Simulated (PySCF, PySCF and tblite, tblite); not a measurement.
# C7H9+: a path driven as a shift of bonds, and NMR exchange, part 2 of 2

PySCF and tblite. Atoms count from 0.

### Step 11. Shieldings, saddle of leg 1: PBE0/pcSseg-1

What the job is given:

```
{"job": {"kind": "nmr", "xc": "PBE0", "basis": "pcSseg-1", "pop": false}, "charge": 1, "multiplicity": 1}
C      0.135672    -1.797103    -1.489022
C      0.015589    -0.666210    -0.524481
C      0.558333    -0.732597     0.751822
C      0.438404     0.358034     1.650517
C     -0.270938     1.544053     1.242994
C     -0.810046     1.602250    -0.059423
C     -0.669127     0.520690    -0.905616
H      0.757957    -1.499351    -2.348501
H      0.586887    -2.684509    -1.028707
H     -0.852498    -2.070381    -1.889470
H      1.078984    -1.632395     1.086565
H      0.792990     0.277782     2.682213
H      1.072749     1.340320     1.164881
H     -0.388673     2.366289     1.954084
H     -1.347486     2.497601    -0.377846
H     -1.098798     0.575526    -1.910010
```

Output:

```text
coarse grid: 13184 points
cycle   1  E = -271.4151228949  dE =  1.321e+00  |g| = 3.023e-01  |ddm| = 3.694e+00
cycle   2  E = -271.4069591298  dE =  8.164e-03  |g| = 3.587e-01  |ddm| = 8.723e-01
cycle   3  E = -271.4424561987  dE = -3.550e-02  |g| = 8.930e-02  |ddm| = 4.836e-01
cycle   4  E = -271.4443528829  dE = -1.897e-03  |g| = 3.205e-02  |ddm| = 1.003e-01
cycle   5  E = -271.4445953251  dE = -2.424e-04  |g| = 9.029e-03  |ddm| = 3.411e-02
cycle   6  E = -271.4446157585  dE = -2.043e-05  |g| = 2.370e-03  |ddm| = 9.287e-03
cycle   7  E = -271.4446171130  dE = -1.355e-06  |g| = 6.744e-04  |ddm| = 2.739e-03
final grid: 126808 points
cycle   8  E = -271.4850982465  dE = -3.984e-05  |g| = 6.716e-03  |ddm| = 4.570e-02
cycle   9  E = -271.4850976391  dE =  6.074e-07  |g| = 6.983e-03  |ddm| = 1.509e-02
cycle  10  E = -271.4851103821  dE = -1.274e-05  |g| = 1.106e-03  |ddm| = 7.716e-03
cycle  11  E = -271.4851107139  dE = -3.319e-07  |g| = 2.667e-04  |ddm| = 1.346e-03
cycle  12  E = -271.4851107332  dE = -1.921e-08  |g| = 5.601e-05  |ddm| = 2.728e-04
cycle  13  E = -271.4851107338  dE = -5.933e-10  |g| = 2.632e-05  |ddm| = 6.439e-05
converged SCF energy = -271.4851107338

GIAO shielding tensors (ppm)
atom      isotropic    diamagn.    paramagn.     s11        s22        s33       span
  0 C      158.844     243.816     -84.971    144.640    147.904    183.989     39.349
  1 C       14.522     262.445    -247.923    -89.249    -43.421    176.236    265.486
  2 C       33.232     251.400    -218.167    -71.916      6.569    165.044    236.960
  3 C       78.739     255.573    -176.834      0.004     63.964    172.248    172.243
  4 C       58.975     256.725    -197.750    -30.741     33.274    174.392    205.133
  5 C       40.482     253.568    -213.086    -66.925     10.460    177.912    244.837
  6 C       24.295     252.668    -228.374    -88.538     -7.411    168.834    257.372
  7 H       28.067      26.387       1.680     24.073     26.207     33.921      9.848
  8 H       28.380      27.689       0.691     23.433     27.698     34.009     10.577
  9 H       28.025      26.493       1.532     23.487     26.708     33.882     10.395
 10 H       22.690      31.527      -8.836     19.023     21.877     27.171      8.148
 11 H       23.693      28.462      -4.769     19.481     25.164     26.435      6.954
 12 H       28.346      26.405       1.941     21.930     23.560     39.548     17.619
 13 H       23.228      28.260      -5.032     19.612     24.675     25.396      5.784
 14 H       22.674      28.898      -6.224     19.144     23.031     25.846      6.702
 15 H       22.372      30.974      -8.602     18.947     20.626     27.542      8.595
```

It took 19 s on 1 thread of Arm Neoverse V1, shared host; peak memory 0.83 GiB.

Key values: HOMO -13.02 eV, LUMO -6.88 eV.

### Step 12. Shieldings, end: PBE0/pcSseg-1

What the job is given:

```
{"job": {"kind": "nmr", "xc": "PBE0", "basis": "pcSseg-1", "pop": false}, "charge": 1, "multiplicity": 1}
C      0.052680    -0.757471    -1.692959
C     -0.037161     0.401747    -0.751968
C      0.590996     0.424415     0.474277
C      0.488724     1.568040     1.377540
C     -0.309258     2.709060     0.942425
C     -0.934030     2.685551    -0.277440
C     -0.793608     1.550299    -1.098189
H      0.478125    -0.443761    -2.658460
H      0.681096    -1.559651    -1.285798
H     -0.946741    -1.173111    -1.894355
H      1.190176    -0.431711     0.800551
H      0.133949     1.225084     2.377643
H      1.509827     1.913655     1.663022
H     -0.396336     3.574605     1.606129
H     -1.535622     3.529962    -0.619929
H     -1.302038     1.553670    -2.069049
```

Output:

```text
coarse grid: 13184 points
cycle   1  E = -271.4397250256  dE =  1.200e+00  |g| = 2.565e-01  |ddm| = 3.681e+00
cycle   2  E = -271.4427059336  dE = -2.981e-03  |g| = 2.477e-01  |ddm| = 5.864e-01
cycle   3  E = -271.4579427459  dE = -1.524e-02  |g| = 4.826e-02  |ddm| = 2.297e-01
cycle   4  E = -271.4582634810  dE = -3.207e-04  |g| = 3.143e-02  |ddm| = 5.813e-02
cycle   5  E = -271.4585165888  dE = -2.531e-04  |g| = 7.445e-03  |ddm| = 3.182e-02
cycle   6  E = -271.4585321128  dE = -1.552e-05  |g| = 2.040e-03  |ddm| = 8.418e-03
cycle   7  E = -271.4585330870  dE = -9.742e-07  |g| = 3.780e-04  |ddm| = 1.879e-03
final grid: 126808 points
cycle   8  E = -271.5000764119  dE = -3.226e-05  |g| = 6.570e-03  |ddm| = 4.183e-02
cycle   9  E = -271.5000760724  dE =  3.394e-07  |g| = 6.772e-03  |ddm| = 1.307e-02
cycle  10  E = -271.5000881516  dE = -1.208e-05  |g| = 7.123e-04  |ddm| = 6.661e-03
cycle  11  E = -271.5000882559  dE = -1.042e-07  |g| = 3.517e-04  |ddm| = 9.328e-04
cycle  12  E = -271.5000882898  dE = -3.396e-08  |g| = 5.422e-05  |ddm| = 3.500e-04
cycle  13  E = -271.5000882904  dE = -5.555e-10  |g| = 2.856e-05  |ddm| = 7.223e-05
converged SCF energy = -271.5000882904

GIAO shielding tensors (ppm)
atom      isotropic    diamagn.    paramagn.     s11        s22        s33       span
  0 C      161.753     245.662     -83.909    146.602    152.667    185.991     39.390
  1 C       28.966     261.676    -232.710    -72.481    -14.265    173.644    246.125
  2 C       -5.976     255.047    -261.022   -135.977    -39.724    157.774    293.751
  3 C      132.302     254.017    -121.714     78.000    139.299    179.608    101.607
  4 C       -7.479     257.122    -264.602   -145.530    -51.172    174.264    319.795
  5 C       42.398     252.743    -210.345    -68.931     21.341    174.783    243.714
  6 C       -1.794     251.887    -253.681   -108.780    -59.197    162.595    271.375
  7 H       28.236      27.343       0.893     24.185     26.414     34.110      9.925
  8 H       28.541      29.583      -1.042     23.846     27.611     34.167     10.321
  9 H       28.227      28.328      -0.101     24.218     26.356     34.107      9.889
 10 H       22.086      32.846     -10.760     18.624     20.069     27.566      8.942
 11 H       26.093      27.405      -1.312     21.080     24.674     32.526     11.446
 12 H       26.083      25.821       0.262     21.070     24.678     32.502     11.432
 13 H       21.848      26.443      -4.595     19.043     20.320     26.182      7.139
 14 H       22.703      26.743      -4.039     20.058     22.387     25.666      5.608
 15 H       22.000      29.986      -7.987     18.776     19.673     27.551      8.775
```

Run time: 18 s. Hardware: 1 thread of Arm Neoverse V1, shared host; peak memory 0.78 GiB.

This run: HOMO -12.80 eV, LUMO -8.37 eV.

### Step 13. The path in numbers

What the job is given:

```
{"job": {"smiles": "C[C+]1C=CCC=C1", "charge": 1, "mult": 1, "motion": "shift", "what": "1,2-shift in an arenium ion", "atoms": [12, 4, 3], "drives": [{"terms": [["d", [12, 4], 1], ["d", [12, 3], -1]], "neg": true, "n": 14}], "study": "path", "level": {"kind": "nmr", "xc": "PBE0", "basis": "pcSseg-1"}, "fields": [90, 100, 500], "first": 3, "seed": 711, "refine": {"xc": "PBE0", "basis": "def2-SVP"}, "kind": "path"}, "charge": 1, "multiplicity": 1}
C     -0.022789    -0.782468    -1.659042
C     -0.041967     0.364210    -0.743980
C      0.447846     0.235260     0.575524
C      0.430065     1.286536     1.437272
C     -0.095281     2.593018     1.041735
C     -0.602125     2.676116    -0.327759
C     -0.569245     1.605972    -1.165429
H      0.033597    -0.472073    -2.700262
H      0.778497    -1.479656    -1.423475
H     -0.962436    -1.333557    -1.545714
H      0.843570    -0.719738     0.888998
H      0.811227     1.178733     2.442730
H      0.668295     3.370478     1.207151
H     -0.876123     2.913047     1.750491
H     -1.004669     3.622050    -0.660934
H     -0.945545     1.691647    -2.174289
```

Output:

```text
stationary points (kcal/mol above the start)
  n  kind          group   xTB      DFT    lowest mode
  0  minimum      Cs       0.00     0.00      32.2
  1  saddle       C1      15.91    14.85    -737.9
  2  minimum      Cs       5.32     5.32      67.2

GFN2-xTB energies: T/K, barrier G, reaction G (kcal/mol), k forward, k back (1/s)
 150.00    14.56     5.33   3.82e-09      0.226
 200.00    14.63     5.35   0.000857        609
 250.00    14.71     5.37       1.43   7.08e+04
 298.15    14.80     5.38        175   1.54e+06
 350.00    14.91     5.39   7.16e+03   1.65e+07
 400.00    15.02     5.39   1.04e+05   9.15e+07
 500.00    15.26     5.39   4.45e+06   1.01e+09

PBE0-D3(BJ)/def2-SVP energies: T/K, barrier G, reaction G (kcal/mol), k forward, k back (1/s)
 150.00    12.58     5.31   2.91e-06        159
 200.00    12.65     5.33      0.124   8.34e+04
 250.00    12.74     5.35       76.7   3.62e+06
 298.15    12.82     5.36   4.94e+03   4.18e+07
 350.00    12.93     5.36   1.23e+05   2.75e+08
 400.00    13.04     5.37   1.25e+06   1.07e+09
 500.00    13.28     5.37   3.26e+07   7.23e+09

PBE0/pcSseg-1 + D3(BJ) energies: T/K, barrier G, reaction G (kcal/mol), k forward, k back (1/s)
 150.00    13.49     5.34   1.36e-07       8.25
 200.00    13.57     5.36     0.0125   9.06e+03
 250.00    13.65     5.38       12.2   6.14e+05
 298.15    13.74     5.39   1.06e+03   9.42e+06
 350.00    13.84     5.39   3.31e+04   7.74e+07
 400.00    13.95     5.40   3.97e+05   3.53e+08
 500.00    14.19     5.40    1.3e+07   2.98e+09
```

Barriers by level (kcal/mol; entropies in cal/(mol K)). Zero-point and thermal terms come from xTB in every row. ΔG‡ leaves symmetry out; the rate counts equivalent paths (a factor of 2); effective ΔG‡, where given, is the barrier that would give that rate by Eyring's equation alone:

| level | ΔE‡ | with zero-point | ΔH‡ | ΔS‡ | ΔG‡ (298 K) | ΔE of reaction | k at 298 K (1/s) | effective ΔG‡ |
| --- | --- | --- | --- | --- | --- | --- | --- | --- |
| GFN2-xTB | 15.91 | 14.44 | 14.14 | -2.2 | 14.80 | 5.32 | 1.8e+02 | 14.39 |
| PBE0-D3(BJ)/def2-SVP | 13.93 | 12.46 | 12.16 | -2.2 | 12.82 | 5.29 | 4.9e+03 | 12.41 |
| PBE0/pcSseg-1 + D3(BJ) | 14.85 | 13.38 | 13.08 | -2.2 | 13.74 | 5.32 | 1.1e+03 | 13.33 |

Sites that the driver pairs across this motion, and where their lines would merge (no couplings; faster rotations or exchange between molecules can average them sooner):

| nucleus | sites: shielding (ppm) | proton frequency (MHz) | spread (Hz) | coalescence (K) | lines at 298 K |
| --- | --- | --- | --- | --- | --- |
| $^{13}$C | C4: 136.6; C4 (end): -7.5 | 500 | 18116 | not given | – |
| $^{13}$C | C3, C5: -1.9; C3 (end): 132.3; C5 (end): 42.4 | 500 | 16878 | not given | – |
| $^{13}$C | C1: -22.5; C1 (end): 29.0 | 500 | 6473 | not given | – |
| $^{13}$C | C2, C6: 41.0; C2 (end): -6.0; C6 (end): -1.8 | 500 | 5911 | not given | – |
| $^{1}$H | H13: 26.44; H13 (end): 21.85 | 500 | 2294 | not given | – |
| $^{1}$H | H11, H14: 22.17; H12: 26.45; H11, H12 (end): 26.09; H14 (end): 22.70 | 500 | 2138 | not given | – |
| $^{13}$C | C0: 150.6; C0 (end): 161.8 | 500 | 1405 | not given | – |
| $^{1}$H | H10, H15: 22.99; H10 (end): 22.09; H15 (end): 22.00 | 500 | 494 | not given | – |

A dash: the driver gave no coalescence for this row (it judged the minor form too scarce).

Rows that set an atom against itself at the end compare its shielding in the two forms.

### Step 14. Results

This closing draws on all 2 parts.

| quantity | value |
| --- | --- |
| barrier (PBE0/pcSseg-1 + D3(BJ)) | ΔE‡ 14.8, ΔG‡(298 K) 13.7 kcal/mol |
| barrier (GFN2-xTB) | ΔE‡ 15.9 kcal/mol |
| rate at 298 K | 1.1e+03 s⁻¹ |
| end of the path | 5.3 kcal/mol from the start |

In words: DFT puts the top 14.8 kcal/mol above the start (xTB: 15.9); the rate from the DFT barrier is 1.1e+03 s⁻¹ at 298 K. An error of 1.4 kcal/mol changes that rate tenfold. The moving atom is hydrogen and the barrier is narrow, so tunnelling, which is left out, should speed the exchange.
